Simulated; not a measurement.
# TlS: which structure is lowest, part 2 of 4

2 trial structures of TlS are relaxed, then compared.

DFT PBE, scalar-relativistic, plane waves, PAW.

### 4 Relaxing cell and atoms (candidate A)

File input.yaml:

```yaml
crystal:
  lattice:
    - [-2.1152129652, 2.1408704574, 2.8022163226]
    - [2.1152129652, -2.1408704574, 2.8022163226]
    - [2.1152129652, 2.1408704574, -2.8022163226]
  atoms:
    - { symbol: Tl, position: [0.5, 0.0, 0.5] }
    - { symbol: S, position: [0.0, 0.5, 0.5] }
basis:
  ecutwfc: 420
kpoints:
  mp_grid: { grid: [18, 18, 18] }
hamiltonian:
  xc: pbe
scf:
  occupations: { method: gaussian, width: 0.1 }
output:
  forces: true
  stress: true
  eigenvalues: true
relax:
  adjacent_minimum: "off"
  f_tol: 0.01
  max_steps: 80
  cell: { stress_tol: 0.05 }
```

Command:

```
dft run input.yaml --threads 1 --pin off --max-ram 2560MiB --backend cpu --events-out ev --progress --plain --runs-dir out
```

Standard output:

```text
Warning: RAYON_NUM_THREADS=1 ignored (pool sized by the plan → 1); use --threads N
Engine: dft, x86_64-unknown-linux-gnu
Pseudopotentials: kind: paw
Pseudopotential: Tl, paw, valence charge 13, recommended cutoff 420 eV (normal), Tl.paw
Pseudopotential: S, paw, valence charge 6, recommended cutoff 420 eV (normal), S.paw
Functional definition: PBE
  parameter kappa = 0.804
  parameter beta = 0.06672455060314922
  exchange = pbe_x(kappa = kappa, mu = beta*pi^2/3)
  correlation = pbe_c(beta = beta)
Crystal: 2 atoms, lattice volume = 50.758 Å³
Basis set: ecut = 420 eV, 973 PW (Γ), exchange–correlation on 60×60×60 points (8 copies of the dense FFT grid, shifted against one another)
Bands: 14, of which v1, the nominal top of the filled ones, is band 10 counted from 1 (9 counted from 0)
Symmetry: 8 space group operations
Space group: Immm (ITA 71), of the structure as read, at distance tolerance 3.7e-5 Å
k-points: 865 of 5832
Non-local potential: Tl, projectors of the file, l = 0: 2, l = 1: 2, l = 2: 2, l = 3: 1
Non-local potential: S, projectors of the file, l = 0: 2, l = 1: 2, l = 2: 2
PAW form: soft (Blöchl's): semilocal exchange-correlation on the pseudo side does not see the compensation charge
PAW one-centre angular grid: Tl, 590 points (default); XC on 64 Gauss nodes
PAW one-centre angular grid: S, 110 points (default); XC on 64 Gauss nodes
Initial density: superposition of atomic densities (neutral atoms: chi_scale 0, normalization atom), corrected by the library's trained network
Initial wavefunctions: pseudopotential atomic-orbital guess
Functional: x = pbe(κ = 0.804, μ = 0.2195149727645171), c = pbe(β = 0.06672455060314922)
SCF iter   1: F=—  HF=-12346.580498 eV  |F-HF|=—  |Δ(HF+E_count)|=         —  Δρ=8.53e-4  dr2=3.00e-4  ethr=1.77e-3  ⟨swp⟩=5.4  Hψ=68537  notcnv=0
preconditioner: auto → Kerker (q_TF=auto, 2.316 Å⁻¹)  [metal: Δε(μ)=0.007 eV  Ē_g=13.407 eV  σ=0.100 eV  W_gap=0.04  n_scr=14 (ndim 8)  ℏωp=22.7 eV  f_vac=0.002  D(μ)=0.87/eV (n_scr^D=0)]
SCF iter   2: F=—  HF=-12346.578856 eV  |F-HF|=—  |Δ(HF+E_count)|=   1.64e-3  Δρ=5.94e-4  dr2=1.31e-4  ethr=1.58e-6  ⟨swp⟩=2.4  Hψ=27684  notcnv=0
SCF iter   3: F=—  HF=-12346.578893 eV  |F-HF|=—  |Δ(HF+E_count)|=   3.78e-5  Δρ=2.55e-4  dr2=3.00e-5  ethr=6.88e-7  ⟨swp⟩=2.0  Hψ=19123  notcnv=0
SCF iter   4: F=—  HF=-12346.578913 eV  |F-HF|=—  |Δ(HF+E_count)|=   1.99e-5  Δρ=6.40e-5  dr2=2.97e-6  ethr=1.58e-7  ⟨swp⟩=2.6  Hψ=20306  notcnv=0
SCF iter   5: F=—  HF=-12346.578915 eV  |F-HF|=—  |Δ(HF+E_count)|=   1.76e-6  Δρ=1.96e-5  dr2=3.43e-7  ethr=1.56e-8  ⟨swp⟩=2.9  Hψ=20579  notcnv=0
SCF iter   6: F=-12346.578915 eV  HF=-12346.578915 eV  |F-HF|=2.74e-8  |Δ(HF+E_count)|=   1.42e-7  Δρ=9.96e-6  dr2=7.85e-8  ethr=5.26e-10  ⟨swp⟩=5.6  Hψ=56551  notcnv=0
SCF 1 converged in 6 iterations: F = -12346.578915 eV  dr2 = 7.85e-8
relax step   1: F+E_penalty+E_count = -12346.57891518 eV  Δ(F+E_penalty+E_count) = +0.000e0 eV  max|allowed force component| = 3.944e-31 eV/Å  Δτ_max = 0.0000 Å  P = -0.104 GPa  Ω = 50.758 Å³  (6 SCF iters, dr2 threshold 1.00e-7 eV, accepted)
Crystal: 2 atoms, lattice volume = 50.574 Å³
Basis set: ecut = 420 eV, 977 PW (Γ), exchange–correlation on 60×60×60 points (8 copies of the dense FFT grid, shifted against one another)
Initial density: handed on by an earlier stage of this run
Initial wavefunctions: those handed on with the density
iter 1 solved again at ethr=3.57e-7 eV; its pass at ethr=3.10e-3 eV (dr2=6.79e-5 eV) is discarded
SCF iter   1: F=—  HF=-12346.579349 eV  |F-HF|=—  |Δ(HF+E_count)|=         —  Δρ=2.41e-4  dr2=2.19e-5  ethr=3.57e-7  ⟨swp⟩=3.3  Hψ=84727  notcnv=0
preconditioner: auto → Kerker (q_TF=auto, 2.318 Å⁻¹)  [metal: Δε(μ)=0.002 eV  Ē_g=13.418 eV  σ=0.100 eV  W_gap=0.01  n_scr=14 (ndim 8)  ℏωp=22.8 eV  f_vac=0.003  D(μ)=0.86/eV (n_scr^D=0)]
SCF iter   2: F=—  HF=-12346.579351 eV  |F-HF|=—  |Δ(HF+E_count)|=   2.36e-6  Δρ=1.35e-4  dr2=8.19e-6  ethr=1.15e-7  ⟨swp⟩=1.0  Hψ=12110  notcnv=0
SCF iter   3: F=—  HF=-12346.579350 eV  |F-HF|=—  |Δ(HF+E_count)|=   9.98e-7  Δρ=2.45e-5  dr2=5.27e-7  ethr=4.31e-8  ⟨swp⟩=2.4  Hψ=19395  notcnv=0
SCF iter   4: F=-12346.579350 eV  HF=-12346.579350 eV  |F-HF|=1.79e-8  |Δ(HF+E_count)|=   2.18e-7  Δρ=6.21e-6  dr2=3.46e-8  ethr=1.05e-9  ⟨swp⟩=5.0  Hψ=56139  notcnv=0
SCF 2 converged in 4 iterations: F = -12346.579350 eV  dr2 = 3.46e-8
relax step   2: F+E_penalty+E_count = -12346.57935029 eV  Δ(F+E_penalty+E_count) = -4.351e-4 eV  max|allowed force component| = 1.972e-31 eV/Å  Δτ_max = 0.0000 Å  P = +0.028 GPa  Ω = 50.574 Å³  energy of the carried Pulay correction = +3.393e-5 eV  (4 SCF iters, dr2 threshold 2.00e-7 eV, accepted)
Crystal: 2 atoms, lattice volume = 50.578 Å³
Basis set: ecut = 420 eV, 965 PW (Γ), exchange–correlation on 60×60×60 points (8 copies of the dense FFT grid, shifted against one another)
iter 1 solved again at ethr=5.12e-7 eV; its pass at ethr=3.10e-3 eV (dr2=9.73e-5 eV) is discarded
SCF iter   1: F=—  HF=-12346.579582 eV  |F-HF|=—  |Δ(HF+E_count)|=         —  Δρ=5.12e-4  dr2=9.56e-5  ethr=5.12e-7  ⟨swp⟩=2.6  Hψ=86826  notcnv=0
preconditioner: auto → Kerker (q_TF=auto, 2.318 Å⁻¹)  [metal: Δε(μ)=0.021 eV  Ē_g=13.411 eV  σ=0.100 eV  W_gap=0.12  n_scr=14 (ndim 8)  ℏωp=22.8 eV  f_vac=0.003  D(μ)=0.90/eV (n_scr^D=0)]
SCF iter   2: F=—  HF=-12346.579571 eV  |F-HF|=—  |Δ(HF+E_count)|=   1.02e-5  Δρ=2.78e-4  dr2=3.04e-5  ethr=5.03e-7  ⟨swp⟩=1.0  Hψ=12110  notcnv=0
SCF iter   3: F=—  HF=-12346.579565 eV  |F-HF|=—  |Δ(HF+E_count)|=   5.93e-6  Δρ=3.85e-5  dr2=1.42e-6  ethr=1.60e-7  ⟨swp⟩=2.3  Hψ=18965  notcnv=0
SCF iter   4: F=—  HF=-12346.579566 eV  |F-HF|=—  |Δ(HF+E_count)|=   2.51e-7  Δρ=1.46e-5  dr2=2.15e-7  ethr=7.45e-9  ⟨swp⟩=2.0  Hψ=19385  notcnv=0
SCF iter   5: F=-12346.579566 eV  HF=-12346.579566 eV  |F-HF|=4.55e-9  |Δ(HF+E_count)|=   6.55e-8  Δρ=3.31e-6  dr2=5.53e-9  ethr=5.06e-10  ⟨swp⟩=4.8  Hψ=50425  notcnv=0
SCF 3 converged in 5 iterations: F = -12346.579566 eV  dr2 = 5.53e-9
relax step   3: F+E_penalty+E_count = -12346.57956581 eV  Δ(F+E_penalty+E_count) = -2.155e-4 eV  max|allowed force component| = 3.609e-29 eV/Å  Δτ_max = 0.0000 Å  P = -0.049 GPa  Ω = 50.578 Å³  energy of the carried Pulay correction = +3.057e-5 eV  (5 SCF iters, dr2 threshold 9.62e-8 eV, accepted)
Crystal: 2 atoms, lattice volume = 50.519 Å³
Basis set: ecut = 420 eV, 969 PW (Γ), exchange–correlation on 60×60×60 points (8 copies of the dense FFT grid, shifted against one another)
iter 1 solved again at ethr=3.81e-8 eV; its pass at ethr=3.10e-3 eV (dr2=7.23e-6 eV) is discarded
SCF iter   1: F=—  HF=-12346.579600 eV  |F-HF|=—  |Δ(HF+E_count)|=         —  Δρ=6.42e-5  dr2=2.12e-6  ethr=3.81e-8  ⟨swp⟩=3.6  Hψ=85398  notcnv=0
preconditioner: auto → Kerker (q_TF=auto, 2.318 Å⁻¹)  [metal: Δε(μ)=0.026 eV  Ē_g=13.415 eV  σ=0.100 eV  W_gap=0.14  n_scr=14 (ndim 8)  ℏωp=22.8 eV  f_vac=0.003  D(μ)=0.89/eV (n_scr^D=0)]
SCF iter   2: F=—  HF=-12346.579605 eV  |F-HF|=—  |Δ(HF+E_count)|=   5.13e-6  Δρ=3.70e-5  dr2=8.59e-7  ethr=1.12e-8  ⟨swp⟩=1.0  Hψ=12110  notcnv=0
SCF iter   3: F=—  HF=-12346.579605 eV  |F-HF|=—  |Δ(HF+E_count)|=   1.13e-7  Δρ=8.74e-6  dr2=6.51e-8  ethr=4.52e-9  ⟨swp⟩=2.3  Hψ=19459  notcnv=0
SCF iter   4: F=-12346.579605 eV  HF=-12346.579605 eV  |F-HF|=2.50e-9  |Δ(HF+E_count)|=   2.22e-8  Δρ=2.58e-6  dr2=5.38e-9  ethr=9.93e-11  ⟨swp⟩=4.0  Hψ=40418  notcnv=0
SCF 4 converged in 4 iterations: F = -12346.579605 eV  dr2 = 5.38e-9
relax step   4: F+E_penalty+E_count = -12346.57960467 eV  Δ(F+E_penalty+E_count) = -3.886e-5 eV  max|allowed force component| = 3.639e-29 eV/Å  Δτ_max = 0.0000 Å  P = +0.007 GPa  Ω = 50.519 Å³  energy of the carried Pulay correction = +4.190e-5 eV  (4 SCF iters, dr2 threshold 1.89e-8 eV, accepted)
Initial wavefunctions: pseudopotential atomic-orbital guess (no wavefunctions were taken with the density)
iter 1 solved again at ethr=6.53e-7 eV; its pass at ethr=3.10e-3 eV (dr2=1.24e-4 eV) is discarded
SCF iter   1: F=—  HF=-12346.579559 eV  |F-HF|=—  |Δ(HF+E_count)|=         —  Δρ=1.44e-5  dr2=1.94e-8  ethr=6.53e-7  ⟨swp⟩=3.1  Hψ=98972  notcnv=0
eigensolver tolerance schedule: the retry pair's looser diagonalisation over-reported the residual by 6393.70 of it (diagonalisation noise at an unbounded share of the residual, at the tolerance the schedule requests for it); recorded, not acted on — ethr = c·dr2/N_el stays at c = 1.0e-1
SCF iter   2: F=—  HF=-12346.579564 eV  |F-HF|=—  |Δ(HF+E_count)|=   4.96e-6  Δρ=7.76e-6  dr2=6.36e-9  ethr=1.02e-10  ⟨swp⟩=2.9  Hψ=23408  notcnv=0
SCF iter   3: F=—  HF=-12346.579564 eV  |F-HF|=—  |Δ(HF+E_count)|=   3.51e-8  Δρ=1.14e-6  dr2=8.15e-10  ethr=3.35e-11  ⟨swp⟩=2.4  Hψ=19677  notcnv=0
SCF iter   4: F=—  HF=-12346.579564 eV  |F-HF|=—  |Δ(HF+E_count)|=  6.15e-10  Δρ=4.96e-7  dr2=2.17e-10  ethr=4.29e-12  ⟨swp⟩=2.6  Hψ=18609  notcnv=0
SCF iter   5: F=-12346.579564 eV  HF=-12346.579564 eV  |F-HF|=9.09e-12  |Δ(HF+E_count)|=  1.38e-10  Δρ=8.02e-8  dr2=3.95e-12  ethr=1.00e-12  ⟨swp⟩=4.0  Hψ=55521  notcnv=0
SCF 5 converged in 5 iterations: F = -12346.579564 eV  dr2 = 3.95e-12
relax step   5: F+E_penalty+E_count = -12346.57956413 eV  Δ(F+E_penalty+E_count) = +4.054e-5 eV  max|allowed force component| = 3.737e-29 eV/Å  Δτ_max = 0.0000 Å  P = +0.007 GPa  Ω = 50.519 Å³  stress off target by 2.03e-2 GPa  SCF on the basis re-selected at this cell (its energy is not comparable with the rows above)  (5 SCF iters)
basis re-selected at this cell: Δ(F+E_penalty+E_count) = +4.054e-5 eV, ΔP = -0.000 GPa vs the last step (what re-selecting the basis moved, of the pressure what is left beyond the Pulay correction that the steps carried, after the strain that the cell walked since its last selection, with what the two solves' SCF thresholds leave and, on support functions, any second-order correction that the steps lacked; it is no measure of the basis error at this ecutwfc). This SCF's stress stands 2.03e-2 GPa from its target on what of the cell is left free (relax.cell.stress_tol is 5.00e-2 GPa) and its largest allowed force component is 3.74e-29 eV/Å (relax.f_tol is 1.00e-2 eV/Å): within both
SCF converged after 5 iterations
Free energy (F): -12346.579564 eV
Harris-Foulkes:  -12346.579564 eV  (|F-HF|=9.09e-12)
Internal energy: -12346.575126 eV  (E = F + TS)
E sigma→0 (E₀):  -12346.577345 eV
Entropy (-TS):   -0.004438 eV (-2.219 meV/atom)
Fermi energy:    7.616269 eV
--- Per-component energies (eV) ---
  E_band       = -9.339275
  E_kinetic    = 439.987694
  E_local      = -1072.682726  (includes V_loc(G=0)·N_el)
  E_nonlocal   = 346.620657
  E_hartree    = 392.556330
  E_xc         = -326.207286
  E_vxc        = -227.513902  (∫ρ·V_xc dr)
  E_paw        = -10766.522609  (= ΣΔE_a)
  E_vpaw       = -280.863703  (= ΣTr[D̂ρ^β])
  E_aug_tail   = 0.000036  (compensation charges beyond the density's cutoff)
  E_ewald      = -1360.327222
  E_smearing   = -0.004438  (= −TS)
  E_closure    = -0.000000  (closes the sum)
  Σ components = -12346.579564   (vs F -12346.579564, Δ=0.00e0)
--- Forces (eV/Å), atoms counted from 1 ---
  atom   1  Tl     0.00000000     0.00000000     0.00000000
  atom   2  S     -0.00000000    -0.00000000     0.00000000
  max |Σ_I F_I| component: 6.84e-29 eV/Å
--- Stress (GPa, compression-positive) ---
       -0.008139       0.000000       0.000000
        0.000000       0.009173      -0.000000
        0.000000      -0.000000       0.020348
  P = ⅓ Tr σ = 0.0071 GPa (0.071 kbar)
--- Band table (eV; the first three rows and the last of 865) ---
  k-point 0: bands = ["-5.4858", "-3.2302", "-3.2301", "-3.1955", "-3.1929", "-3.1796", "4.1119", "5.5838", "6.0780", "6.0819", "14.9094", "14.9106", "15.4790", "15.4873"]
  k-point 1: bands = ["-5.4611", "-3.2321", "-3.2256", "-3.1995", "-3.1901", "-3.1768", "3.9177", "5.5522", "6.0551", "6.3448", "14.1476", "14.6662", "15.2402", "15.3074"]
  k-point 2: bands = ["-5.3930", "-3.2378", "-3.2124", "-3.2062", "-3.1802", "-3.1687", "3.5346", "5.4608", "5.9821", "6.8961", "12.8852", "14.3409", "14.7677", "15.0815"]
  k-point 864: bands = ["-5.1103", "-3.2629", "-3.1179", "-3.0690", "-3.0688", "-2.0722", "3.0547", "3.2792", "4.7492", "4.7551", "12.6020", "14.9048", "15.0929", "15.0941"]
--- Relaxed structure (4 steps of the walk, 4 accepted, 1 SCFs on fresh bases) ---
  F+E_penalty+E_count = -12346.57956413 eV   max|allowed force component| = 3.737e-29 eV/Å   (the final SCF, on the basis selected at the relaxed cell)
  cell:  # Å, volume = 50.5192 Å³
    - [-2.118887825961743, 2.1173931974369222, 2.81505458123931]
    - [2.118887825961743, -2.1173931974369222, 2.81505458123931]
    - [2.118887825961743, 2.1173931974369222, -2.81505458123931]
  atoms:
    - { symbol: Tl, position: [0.5, -1.9249606857756276e-34, 0.5] }
    - { symbol: S, position: [-7.235998190811799e-34, 0.49999999999999994, 0.49999999999999994] }
```

Wall time 4.3 min (1 thread of Intel Xeon Platinum 8259CL at 2.50GHz (Skylake/Cascade Lake), shared host); peak memory 0.89 GiB.

Step by step:

```csv
step,E - E(step 1) (eV/cell),largest force component (eV/Å),pressure (GPa),volume (Å³)
1,0.0000,0.0000,-0.10,50.76
2,-0.0004,0.0000,0.03,50.57
3,-0.0007,0.0000,-0.05,50.58
4,-0.0007,0.0000,0.01,50.52
5,-0.0006,0.0000,0.01,50.52
```

Step 1 is the start. Step 5 repeats the geometry before it on a plane-wave basis chosen anew for that cell, so its energy need not be comparable with the rows above.

Lengths and angles in the start's conventional setting:

|  | before | after | change |
| --- | --- | --- | --- |
| a (Å) | 4.230 | 4.238 | +0.2 % |
| b (Å) | 4.282 | 4.235 | -1.1 % |
| c (Å) | 5.604 | 5.630 | +0.5 % |
| volume (Å³/atom) | 25.38 | 25.26 | -0.5 % |
| shortest distance (Å) | 2.802 | 2.815 | +0.5 % |
| space group (0.01 Å) | Immm | I4/mmm | changed |

Forces and stress were held to the start's 8 operations: a distortion of lower symmetry was not tested.

### 5 A run with other settings

File input.yaml:

```yaml
crystal:
  lattice:
    - [-2.118887826, 2.1173931974, 2.8150545812]
    - [2.118887826, -2.1173931974, 2.8150545812]
    - [2.118887826, 2.1173931974, -2.8150545812]
  atoms:
    - { symbol: Tl, position: [0.5, 0.0, 0.5] }
    - { symbol: S, position: [0.0, 0.5, 0.5] }
basis:
  ecutwfc: 420
kpoints:
  mp_grid: { grid: [18, 18, 18] }
hamiltonian:
  Xc: pbe
scf:
  occupations: { method: gaussian, width: 0.1 }
  max_iter: 50
output:
  forces: true
  eigenvalues: true
  stress: true
```

Command:

```
dft run input.yaml --threads 1 --pin off --max-ram 2560MiB --backend cpu --events-out ev --progress --plain --runs-dir out
```

Standard output:

```text
Error: YAML parse error: error: line 14 column 3: unknown field `Xc`, expected one of xc, dispersion, noncollinear_xc, pseudopotentials, hubbard, deformation_potential_offset, integrals
  --> <input>:14:3
   |
12 |   mp_grid: { grid: [18, 18, 18] }
13 | hamiltonian:
14 |   Xc: pbe
   |   ^ unknown field `Xc`, expected one of xc, dispersion, noncollinear_xc, pseudopotentials, hubbard, deformation_potential_offset, integrals
15 | scf:
16 |   occupations: { method: gaussian, width: 0.1 }
   |
```

Run time: 0.03 s. Hardware: 1 thread of Intel Xeon Platinum 8259CL at 2.50GHz (Skylake/Cascade Lake), shared host; peak memory 0.03 GiB.

### 6 Reading the log

Nothing was computed: the input was turned down at the start. It says: «line 14 column 3: unknown field `Xc`, expected one of xc, dispersion, noncollinear_xc, pseudopotentials, hubbard, deformation_potential_offset, ...»

Look at the input: hamiltonian.Xc is pbe. The parser met a name that isn't among its keywords: a slip in spelling.

What to do: correct the name of the key.

### 7 Candidate B: FeS type (P4/nmm, No. 129)

The structure is tetragonal, space group P4/nmm (No. 129). The conventional cell has a = 4.242 Å, b = 4.242 Å, c = 5.812 Å, α = 90.00°, β = 90.00°, γ = 90.00°. Around Tl (site symmetry -4m2) lie 4 S at 2.60 Å. Around S (site symmetry 4mm) lie 4 Tl at 2.60 Å.

```
Tl S
1.0
     4.24203    0.00000    0.00000
     0.00000    4.24203    0.00000
     0.00000    0.00000    5.81170
Tl S
2 2
Direct
  0.00000 0.00000 0.00000
  0.50000 0.50000 0.00000
  0.00000 0.50000 0.26020
  0.50000 0.00000 0.73980
```

### 8 A first look at the start (candidate B)

File input.yaml:

```yaml
crystal:
  lattice:
    - [4.2420265075, 0.0, 0.0]
    - [0.0, 4.2420265075, 0.0]
    - [0.0, 0.0, 5.8116975656]
  atoms:
    - { symbol: Tl, position: [0.0, 0.0, 0.0] }
    - { symbol: Tl, position: [0.5, 0.5, 0.0] }
    - { symbol: S, position: [0.0, 0.5, 0.2602] }
    - { symbol: S, position: [0.5, 0.0, 0.7398] }
basis:
  ecutwfc: 420
kpoints:
  mp_grid: { grid: [4, 4, 4] }
hamiltonian:
  xc: pbe
scf:
  occupations: { method: gaussian, width: 0.1 }
  lower_state_search: "off"
output:
  forces: true
  stress: true
  eigenvalues: true
```

Command:

```
dft run input.yaml --threads 1 --pin off --max-ram 2560MiB --backend cpu --events-out ev --progress --plain --runs-dir out
```

Standard output (excerpt; [...] marks lines left out):

```text
Warning: RAYON_NUM_THREADS=1 ignored (pool sized by the plan → 1); use --threads N
[...]
[... 4 set-up lines as earlier in the session ...]
[...]
Crystal: 4 atoms, lattice volume = 104.580 Å³
[...]
  atom   1  Tl     0.00000000     0.00000000    -0.00000000
  atom   2  Tl     0.00000000     0.00000000     0.00000000
  atom   3  S      0.00000000     0.00000000     1.74299602
  atom   4  S      0.00000000     0.00000000    -1.74299602
[...]
--- Stress (GPa, compression-positive) ---
       23.390145       0.000000       0.000000
        0.000000      23.390145       0.000000
        0.000000       0.000000       8.537986
  P = ⅓ Tr σ = 18.4394 GPa (184.394 kbar)
--- Band table (eV; the first three rows and the last of 18) ---
[... band rows left out ...]
[...]
```

Run time: 3 s. Hardware: 1 thread of Intel Xeon Platinum 8259CL at 2.50GHz (Skylake/Cascade Lake), shared host; peak memory 0.41 GiB.

The probe gives pressure 18.4 GPa, largest force 1.74 eV/Å, gap on this mesh none (metal). Stress or forces are large, so a loose relaxation on a coarse mesh comes first.

(Part 2 of 4 ends here.)
